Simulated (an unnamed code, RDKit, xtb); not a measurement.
**C5H7ClOSi: which of the isomers drawn lies lowest?**

A sample of isomers of C5H7ClOSi is drawn. Aim: find which of them has the lowest free energy at 298.15 K, then its properties. The sample is small against all isomers, and the most stable one of this formula need not be in it.

Plan: many cheap relaxations first (GFN2-xTB), then density-functional screening, relaxation at PBE-D3(BJ)/def2-SVP, vibrations (at GFN2-xTB) and a final energy. The numbers are computed, not measured.

## Step 1: Drawing up candidates

Isomers were taken from a list of plausible structures; this is a sample, not all of them. That gives 14 candidates.

```csv
label,SMILES,spin
c113,CC1=C[SiH2]C=C(Cl)O1,singlet
c230,C=C1C=C(CCl)[SiH2]O1,singlet
c369,C#C[C@@H]1CCO[Si@H]1Cl,singlet
c484,C=CO[Si@H](Cl)C#CC,singlet
c531,CO[Si@@H]1C=CC(Cl)=C1,singlet
c535,O=CC[SiH2]C1=C(Cl)C1,singlet
c543,C[Si@@H]1C(=O)C=C[C@H]1Cl,singlet
c643,C#C/C([SiH3])=C(/Cl)OC,singlet
c703,COC1=CC=C(Cl)[SiH2]1,singlet
c705,CC(=O)[C@@H]1C=C[Si@@H]1Cl,singlet
c709,CO[Si@@H]1C=CC=C1Cl,singlet
c741,C#C[SiH2]O/C(C)=C\Cl,singlet
c895,[SiH3]OC1=C(Cl)C=CC1,singlet
c931,CC#C[Si@H](Cl)CC=O,singlet
```

Candidates are built by distance geometry, with a force field where one applies, in up to four conformers (letters a to d).

## Step 2: Cheap relaxation of all starts

All 29 starts are relaxed the same way. One of them, c643a (taken from a list of plausible isomers, embedded by distance geometry and MMFF94), in full:

Contents of start.xyz:

```xyz
15
c643a
C     -4.287989    -1.633715     0.710808
C     -3.208443    -1.035779     0.737002
C     -1.978496    -0.325965     0.698822
C     -1.365445    -0.047443    -0.429219
C     -1.138638    -1.199776    -2.512593
Cl     0.138104     0.814527    -0.569709
O     -2.004513    -0.435390    -1.653195
Si    -1.311474     0.082161     2.350310
H     -5.179299    -2.169603     0.691241
H     -2.245046    -0.458222     3.431217
H     -1.227505     1.522745     2.586589
H     -0.009234    -0.548848     2.613321
H     -1.728069    -1.650418    -3.291932
H     -0.357049    -0.558641    -2.941959
H     -0.678894    -2.072690    -1.933154
```

Run with:

```sh
xtb start.xyz --gfn 2 --opt
```

Standard output, cut to the lines that bear on the results:

```text
* xtb version 6.7.1
[...]
          :  # basis functions                  51          :
[...]
          :  # electrons                        44          :
[...]
          :  Hamiltonian                  GFN2-xTB          :
[...]
          :  net charge                          0          :
          :  unpaired electrons                  0          :
[...]
   *** convergence criteria satisfied after 15 iterations ***
[...]
   *** GEOMETRY OPTIMIZATION CONVERGED AFTER 33 ITERATIONS ***
[...]
   *** convergence criteria satisfied after 3 iterations ***
[...]
         ::                     SUMMARY                     ::
         :::::::::::::::::::::::::::::::::::::::::::::::::::::
         :: total energy             -24.530583263266 Eh    ::
         :: gradient norm              0.000629473217 Eh/a0 ::
         :: HOMO-LUMO gap              3.422310838502 eV    ::
         ::.................................................::
         :: SCC energy               -24.856246695078 Eh    ::
         :: -> isotropic ES            0.029852428130 Eh    ::
         :: -> anisotropic ES          0.003452843344 Eh    ::
         :: -> anisotropic XC          0.010927305456 Eh    ::
         :: -> dispersion             -0.012666959336 Eh    ::
         :: repulsion energy           0.325663431812 Eh    ::
         :: add. restraining           0.000000000000 Eh    ::
         :: total charge               0.000000000000 e     ::
         :::::::::::::::::::::::::::::::::::::::::::::::::::::
[...]
        22        2.0000           -0.3669990              -9.9866 (HOMO)
        23                         -0.2412314              -6.5642 (LUMO)
[...]
     #   Z          covCN         q      C6AA      α(0)
     1   6 C        1.909    -0.112    34.230     9.449
     2   6 C        2.000    -0.019    31.543     9.070
     3   6 C        2.894    -0.128    31.267     9.168
     4   6 C        2.792     0.209    23.578     7.954
     5   6 C        3.648     0.035    20.313     6.476
     6  17 Cl       0.992    -0.181   104.840    15.665
     7   8 O        1.713    -0.241    17.985     5.726
     8  14 Si       3.705     0.456    98.236    18.981
     9   1 H        0.928     0.074     2.047     2.237
    10   1 H        0.919    -0.092     5.305     3.602
    11   1 H        0.918    -0.091     5.259     3.587
    12   1 H        0.918    -0.091     5.263     3.588
    13   1 H        0.925     0.071     2.074     2.252
    14   1 H        0.924     0.056     2.245     2.343
[...]
     #   Z sym  total        # sym  WBO       # sym  WBO       # sym  WBO
 ---------------------------------------------------------------------------
     1   6 C    3.972 --     2 C    2.799     9 H    0.972     4 C    0.106
     2   6 C    3.980 --     1 C    2.799     3 C    1.145
     3   6 C    3.947 --     4 C    1.669     2 C    1.145     8 Si   0.847
                             7 O    0.102
     4   6 C    3.867 --     3 C    1.669     7 O    1.102     6 Cl   0.947
                             1 C    0.106
     5   6 C    3.930 --    13 H    0.979    15 H    0.976    14 H    0.976
                             7 O    0.967
     6  17 Cl   1.142 --     4 C    0.947
     7   8 O    2.295 --     4 C    1.102     5 C    0.967     3 C    0.102
     8  14 Si   3.632 --    10 H    0.900    12 H    0.894    11 H    0.894
                             3 C    0.847
     9   1 H    0.994 --     1 C    0.972
[...]
molecular dipole:
                 x           y           z       tot (Debye)
 q only:        0.110      -0.037      -0.212
   full:        0.239      -0.027      -0.422       1.235
molecular quadrupole (traceless):
[...]
          | TOTAL ENERGY              -24.530583263266 Eh   |
          | GRADIENT NORM               0.000629473217 Eh/α |
          | HOMO-LUMO GAP               3.422310838502 eV   |
           -------------------------------------------------
[...]
```

## Step 3: The minima found

29 of the 29 relaxations converged. 29 distinct structures remain, the lowest 22 here:

```
label  start                SMILES after     spin  energy (kcal/mol)
c895a  drawn        [SiH3]OC1=C(Cl)C=CC1  singlet                0.0
c369a  drawn      C#C[C@@H]1CCO[Si@H]1Cl  singlet                6.6
c230a  drawn        C=C1C=C(CCl)[SiH2]O1  singlet               14.7
c230b  drawn        C=C1C=C(CCl)[SiH2]O1  singlet               15.3
c484c  drawn          C=CO[Si@H](Cl)C#CC  singlet               16.9
c484b  drawn          C=CO[Si@H](Cl)C#CC  singlet               18.6
c484a  drawn          C=CO[Si@H](Cl)C#CC  singlet               19.2
c531b  drawn       CO[Si@@H]1C=CC(Cl)=C1  singlet               31.3
c531a  drawn       CO[Si@@H]1C=CC(Cl)=C1  singlet               31.5
c709a  drawn         CO[Si@@H]1C=CC=C1Cl  singlet               32.8
c709b  drawn         CO[Si@@H]1C=CC=C1Cl  singlet               33.0
c709c  drawn         CO[Si@@H]1C=CC=C1Cl  singlet               33.2
c705a  drawn  CC(=O)[C@@H]1C=C[Si@@H]1Cl  singlet               35.9
c705b  drawn  CC(=O)[C@@H]1C=C[Si@@H]1Cl  singlet               36.5
c113a  drawn        CC1=C[SiH2]C=C(Cl)O1  singlet               39.1
c741c  drawn        C#C[SiH2]O/C(C)=C\Cl  singlet               45.4
c931c  drawn          CC#C[Si@H](Cl)CC=O  singlet               45.4
c931d  drawn          CC#C[Si@H](Cl)CC=O  singlet               45.5
c931b  drawn          CC#C[Si@H](Cl)CC=O  singlet               45.6
c741a  drawn        C#C[SiH2]O/C(C)=C\Cl  singlet               46.4
c741b  drawn        C#C[SiH2]O/C(C)=C\Cl  singlet               46.9
c931a  drawn          CC#C[Si@H](Cl)CC=O  singlet               46.9
```

## Step 4: Screening with a density functional

A choice of the minima (the low ones first, few conformers of a pattern, up to a cap) and the lowest that fell apart get a single point at r2SCAN-D4/def2-SVP on the tight-binding geometry, and one at HF/STO-3G for comparison. The lowest singlets are also tried as triplets at the same geometry (label ending in t). The first, c895a:

Contents of input.yaml:

```yaml
crystal:
  periodic: [false, false, false]
  atoms:
    - symbol: C
      position_ang: [-1.033627, -0.099345, -0.004497]
    - symbol: C
      position_ang: [0.237257, -0.084253, -0.462118]
    - symbol: C
      position_ang: [0.295637, -0.724726, -1.758446]
    - symbol: C
      position_ang: [-0.931718, -1.134362, -2.102309]
    - symbol: C
      position_ang: [-1.902132, -0.778277, -1.023290]
    - symbol: Cl
      position_ang: [1.606427, 0.578524, 0.331439]
    - symbol: O
      position_ang: [-1.479996, 0.394709, 1.149634]
    - symbol: Si
      position_ang: [-2.949189, 0.444982, 1.851669]
    - symbol: H
      position_ang: [-3.896562, 1.166901, 0.997908]
    - symbol: H
      position_ang: [-2.600821, 1.143638, 3.075241]
    - symbol: H
      position_ang: [-3.458250, -0.913321, 2.060048]
    - symbol: H
      position_ang: [1.204934, -0.831392, -2.319125]
    - symbol: H
      position_ang: [-1.219709, -1.642673, -3.002829]
    - symbol: H
      position_ang: [-2.390932, -1.657370, -0.599282]
    - symbol: H
      position_ang: [-2.687055, -0.107685, -1.378593]
basis:
  gaussian: {orbitals: def2-SVP}
hamiltonian: {xc: {name: r2SCAN}, dispersion: d4}
scf: {lower_state_search: off}
```

Run with:

```sh
dft run input.yaml --threads 2 --pin off --max-ram 5220MiB --events-out events.jsonl --progress --plain --runs-dir runs
```

Standard output, cut to the lines that bear on the results:

```text
Warning: RAYON_NUM_THREADS=2 ignored (pool sized by the plan → 2); use --threads N
Functional definition: r2SCAN
  name "r2SCAN"
[...]
1730 factors; their error is unknown
[...]
mean field -27728.26426091 eV, -1018.9949166958 hartree, gradient 6.6e-6 eV, S^2 0.000000; 0 other end points of the search recorded, 0 dependent functions left out
reference -27728.26427240 eV, -1018.9949171182 hartree; 38, 38 occupied and 117, 117 virtual orbitals, 1730 factors
Total energy: -27728.38395488 eV, -1018.9993153683 hartree
Checks for a lower state left out: stability, starts, cluster_reference, orbital_swaps, neighbouring_geometries, increment
```

It took 3.6 s on 2 threads of Intel Xeon at 2.70GHz, shared host.

Relative energies in kcal/mol, each column from its lowest structure that stays in one piece:

```
 label                  SMILES     spin  GFN2-xTB  HF/STO-3G  r2SCAN-D4/def2-SVP
 c369a  C#C[C@@H]1CCO[Si@H]1Cl  singlet       6.6        0.0                 0.0
 c484c      C=CO[Si@H](Cl)C#CC  singlet      16.9       28.5                 3.2
 c484b      C=CO[Si@H](Cl)C#CC  singlet      18.6       30.4                 4.3
 c230a    C=C1C=C(CCl)[SiH2]O1  singlet      14.7       26.9                 9.7
 c230b    C=C1C=C(CCl)[SiH2]O1  singlet      15.3       28.2                 9.7
 c895a    [SiH3]OC1=C(Cl)C=CC1  singlet       0.0       36.9                20.3
c484ct      C=CO[Si@H](Cl)C#CC  triplet         –          –               101.8
c369at  C#C[C@@H]1CCO[Si@H]1Cl  triplet         –          –               126.8
```

Measured from c369a, GFN2-xTB misplaces c895a by 27 kcal/mol against r2SCAN-D4/def2-SVP, so minima dropped on its energies alone could hide the lowest isomer.

## Step 5: Third filter: density-functional geometries

3 candidates are relaxed at PBE-D3(BJ)/def2-SVP (chosen among the lowest in one piece, one conformer a pattern). The first, c369a:

Contents of input.yaml:

```yaml
basis:
  gaussian: {orbitals: def2-SVP}
crystal:
  periodic: [false, false, false]
  atoms:
    - {symbol: C, position_ang: [-4.678222, -0.022332, -0.666775]}
    - {symbol: C, position_ang: [-3.564250, -0.453464, -0.587482]}
    - {symbol: C, position_ang: [-2.218596, -0.951000, -0.456620]}
    - {symbol: C, position_ang: [-1.868291, -1.281013, 1.003363]}
    - {symbol: C, position_ang: [-0.343458, -1.276683, 1.119320]}
    - {symbol: Cl, position_ang: [0.019291, 0.025980, -2.693649]}
    - {symbol: O, position_ang: [0.194560, -0.275907, 0.278568]}
    - {symbol: Si, position_ang: [-0.806194, 0.278675, -0.884375]}
    - {symbol: H, position_ang: [-5.657177, 0.343702, -0.750049]}
    - {symbol: H, position_ang: [-2.125565, -1.854047, -1.072216]}
    - {symbol: H, position_ang: [-2.279135, -2.239868, 1.320039]}
    - {symbol: H, position_ang: [-2.279670, -0.499980, 1.646205]}
    - {symbol: H, position_ang: [-0.015642, -1.065205, 2.139655]}
    - {symbol: H, position_ang: [0.075344, -2.239381, 0.808310]}
    - {symbol: H, position_ang: [-1.116012, 1.678986, -0.649954]}
hamiltonian: {xc: {name: PBE}, dispersion: d3bj}
scf: {lower_state_search: "off"}
relax: {f_tol: 0.006}
```

Run with:

```sh
dft run input.yaml --threads 2 --pin off --max-ram 5220MiB --events-out events.jsonl --progress --plain --runs-dir runs
```

Standard output, cut to the lines that bear on the results:

```text
Warning: RAYON_NUM_THREADS=2 ignored (pool sized by the plan → 2); use --threads N
[...]
Functional definition: PBE
  name "PBE"
[...]
1730 factors; their error is unknown
[...]
mean field -27716.33738456 eV, -1018.5566120745 hartree, gradient 4.8e-6 eV, S^2 0.000000; 0 other end points of the search recorded, 0 dependent functions left out
[...]
reference -27716.33742376 eV, -1018.5566135149 hartree; 38, 38 occupied and 117, 117 virtual orbitals, 1730 factors
relax step   1: F+E_penalty+E_count = -27716.78163456 eV  Δ(F+E_penalty+E_count) = +0.000e0 eV  max|allowed force component| = 2.195e0 eV/Å  Δτ_max = 0.0000 Å  (20 SCF iters, accepted)
[...]
relax step   4: F+E_penalty+E_count = -27717.05252972 eV  Δ(F+E_penalty+E_count) = -8.758e-3 eV  max|allowed force component| = 7.701e-2 eV/Å  Δτ_max = 0.0454 Å  (21 SCF iters, accepted)
[...]
Atom 6 at     0.156056    -0.095962     0.452022 Å, force     0.002704     0.002509     0.000623 eV/Å
Atom 7 at    -0.847852     0.299821    -0.841255 Å, force    -0.001408     0.001174     0.002243 eV/Å
Atom 8 at    -5.716746     0.426149    -0.832730 Å, force     0.001947    -0.000021     0.001938 eV/Å
Atom 9 at    -2.085526    -1.814110    -1.084645 Å, force    -0.001673    -0.001024     0.002078 eV/Å
Atom 10 at    -2.240230    -2.312796     1.335745 Å, force     0.000813     0.001176    -0.001916 eV/Å
Atom 11 at    -2.269211    -0.570296     1.741283 Å, force     0.000758    -0.002018    -0.001472 eV/Å
Atom 12 at     0.046642    -1.237756     2.176404 Å, force     0.000031     0.000476     0.000496 eV/Å
Atom 13 at     0.141493    -2.181149     0.651737 Å, force     0.000056     0.000239     0.000432 eV/Å
Atom 14 at    -1.167492     1.756380    -0.846167 Å, force     0.002119    -0.000830    -0.002411 eV/Å
Dipole moment:    -0.190668    -0.209631     0.283703 e Å
Checks for a lower state left out: stability, starts, cluster_reference, orbital_swaps, neighbouring_geometries, increment
```

Wall time 32 s (2 threads of Intel Xeon at 2.70GHz, shared host).

Energy change by step (eV): 0.0000, -0.2330, -0.2621, -0.2709, -0.1837, -0.2761, -0.2775, -0.2696, -0.2779, -0.2784, -0.2785, -0.2785.

After the run. Bond lengths: C1–C2 1.224 Å, C2–C3 1.450 Å, C3–C4 1.556 Å, C4–C5 1.536 Å, C5–O7 1.436 Å, C3–Si8 1.919 Å, Cl6–Si8 2.081 Å, O7–Si8 1.684 Å, C1–H9 1.081 Å, C3–H10 1.114 Å, C4–H11 1.110 Å, C4–H12 1.110 Å, C5–H13 1.109 Å, C5–H14 1.115 Å, Si8–H15 1.491 Å. Some angles: C1–C2–C3 178.4°, C2–C3–C4 115.7°, C2–C3–Si8 115.1°, C4–C3–Si8 100.2°, C3–C4–C5 107.6°, C4–C5–O7 108.7°, C5–O7–Si8 111.2°, C3–Si8–Cl6 111.1°, C3–Si8–O7 96.3°, Cl6–Si8–O7 112.0°.

## Step 6: The relaxed candidates

```
label     spin  r2SCAN-D4/def2-SVP (kcal/mol)  PBE-D3(BJ)/def2-SVP, relaxed (kcal/mol)  time
c369a  singlet                            0.0                                      0.0  32 s
c484c  singlet                            3.2                                      5.0  45 s
c230a  singlet                            9.7                                      8.2  38 s
```

c369a: Bond lengths: C1–C2 1.224 Å, C2–C3 1.450 Å, C3–C4 1.556 Å, C4–C5 1.536 Å, C5–O7 1.436 Å, C3–Si8 1.919 Å, Cl6–Si8 2.081 Å, O7–Si8 1.684 Å, C1–H9 1.081 Å, C3–H10 1.114 Å, C4–H11 1.110 Å, C4–H12 1.110 Å, C5–H13 1.109 Å, C5–H14 1.115 Å, Si8–H15 1.491 Å. Some angles: C1–C2–C3 178.4°, C2–C3–C4 115.7°, C2–C3–Si8 115.1°, C4–C3–Si8 100.2°, C3–C4–C5 107.6°, C4–C5–O7 108.7°, C5–O7–Si8 111.2°, C3–Si8–Cl6 111.1°, C3–Si8–O7 96.3°, Cl6–Si8–O7 112.0°.

c484c: Bond lengths: C1–C2 1.346 Å, C3–C4 1.232 Å, C4–C5 1.452 Å, C2–O7 1.363 Å, C3–Si8 1.816 Å, Cl6–Si8 2.067 Å, O7–Si8 1.690 Å, C1–H9 1.101 Å, C1–H10 1.099 Å, C2–H11 1.104 Å, Si8–H12 1.494 Å, C5–H13 1.110 Å, C5–H14 1.110 Å, C5–H15 1.110 Å. Some angles: C1–C2–O7 127.2°, C3–C4–C5 179.8°, C4–C3–Si8 178.7°, C2–O7–Si8 126.6°, C3–Si8–Cl6 109.8°, C3–Si8–O7 111.3°, Cl6–Si8–O7 104.4°, C1–C2–H11 121.8°, O7–C2–H11 111.1°, C2–C1–H9 122.8°.

c230a: Bond lengths: C1–C2 1.356 Å, C2–C3 1.470 Å, C3–C4 1.364 Å, C4–C5 1.488 Å, C5–Cl6 1.820 Å, C2–O7 1.373 Å, C4–Si8 1.880 Å, O7–Si8 1.721 Å, C1–H9 1.098 Å, C1–H10 1.098 Å, C3–H11 1.103 Å, C5–H12 1.108 Å, C5–H13 1.109 Å, Si8–H14 1.503 Å, Si8–H15 1.499 Å. Some angles: C1–C2–C3 125.0°, C1–C2–O7 121.9°, C3–C2–O7 113.1°, C2–C3–C4 116.4°, C3–C4–C5 125.6°, C3–C4–Si8 105.5°, C5–C4–Si8 129.0°, C4–C5–Cl6 111.0°, C2–O7–Si8 111.8°, C4–Si8–O7 93.1°.

## Step 7: Harmonic analysis of the finalists

The lowest few in one piece go on as finalists. In this search the thermal terms come from GFN2-xTB at its own nearest minimum. The first, c369a:

Contents of start.xyz:

```xyz
15
c369a
C     -4.719439     0.028670    -0.709992
C     -3.593700    -0.432606    -0.574617
C     -2.245639    -0.941615    -0.409999
C     -1.839996    -1.319847     1.044254
C     -0.306362    -1.276311     1.125529
Cl     0.024986    -0.160109    -2.673230
O      0.156056    -0.095962     0.452022
Si    -0.847852     0.299821    -0.841255
H     -5.716746     0.426149    -0.832730
H     -2.085526    -1.814110    -1.084645
H     -2.240230    -2.312796     1.335745
H     -2.269211    -0.570296     1.741283
H      0.046642    -1.237756     2.176404
H      0.141493    -2.181149     0.651737
H     -1.167492     1.756380    -0.846167
```

Run with:

```sh
xtb start.xyz --gfn 2 --ohess tight
```

Standard output, cut to the lines that bear on the results:

```text
* xtb version 6.7.1
[...]
          :  # basis functions                  51          :
[...]
          :  # electrons                        44          :
[...]
          :  Hamiltonian                  GFN2-xTB          :
[...]
          :  net charge                          0          :
          :  unpaired electrons                  0          :
[...]
   *** convergence criteria satisfied after 16 iterations ***
[...]
   *** GEOMETRY OPTIMIZATION CONVERGED AFTER 14 ITERATIONS ***
[...]
   *** convergence criteria satisfied after 3 iterations ***
[...]
         ::                     SUMMARY                     ::
         :::::::::::::::::::::::::::::::::::::::::::::::::::::
         :: total energy             -24.641423850173 Eh    ::
         :: gradient norm              0.000161989649 Eh/a0 ::
         :: HOMO-LUMO gap              5.299868245241 eV    ::
         ::.................................................::
         :: SCC energy               -24.958046981403 Eh    ::
         :: -> isotropic ES            0.043818528058 Eh    ::
         :: -> anisotropic ES          0.000866385014 Eh    ::
         :: -> anisotropic XC          0.008754162574 Eh    ::
         :: -> dispersion             -0.012447341953 Eh    ::
         :: repulsion energy           0.316623131230 Eh    ::
         :: add. restraining           0.000000000000 Eh    ::
         :: total charge              -0.000000000000 e     ::
         :::::::::::::::::::::::::::::::::::::::::::::::::::::
[...]
        22        2.0000           -0.3901988             -10.6178 (HOMO)
        23                         -0.1954316              -5.3180 (LUMO)
[...]
molecular dipole:
                 x           y           z       tot (Debye)
 q only:       -0.333      -0.008       0.495
   full:       -0.416      -0.236       0.868       2.520
molecular quadrupole (traceless):
[...]
          | TOTAL ENERGY              -24.641423850191 Eh   |
          | TOTAL ENTHALPY            -24.525368706881 Eh   |
          | TOTAL FREE ENERGY         -24.570235776577 Eh   |
          | GRADIENT NORM               0.000161675385 Eh/α |
[...]
```

## Step 8: Zero-point energy and free-energy terms

As xtb prints them, at 298.15 K, with its own treatment of low modes:

| label | SMILES | spin | lowest mode (cm⁻¹) | zero-point (kcal/mol) | G − E (kcal/mol) |
| --- | --- | --- | --- | --- | --- |
| c369a | C#C[C@@H]1CCO[Si@H]1Cl | singlet | 67 | 66.5 | 44.7 |
| c484c | C=CO[Si@H](Cl)C#CC | singlet | 13 | 64.2 | 40.3 |
| c230a | C=C1C=C(CCl)[SiH2]O1 | singlet | 35 | 64.3 | 42.9 |

(Continued in part 2 of 2.)
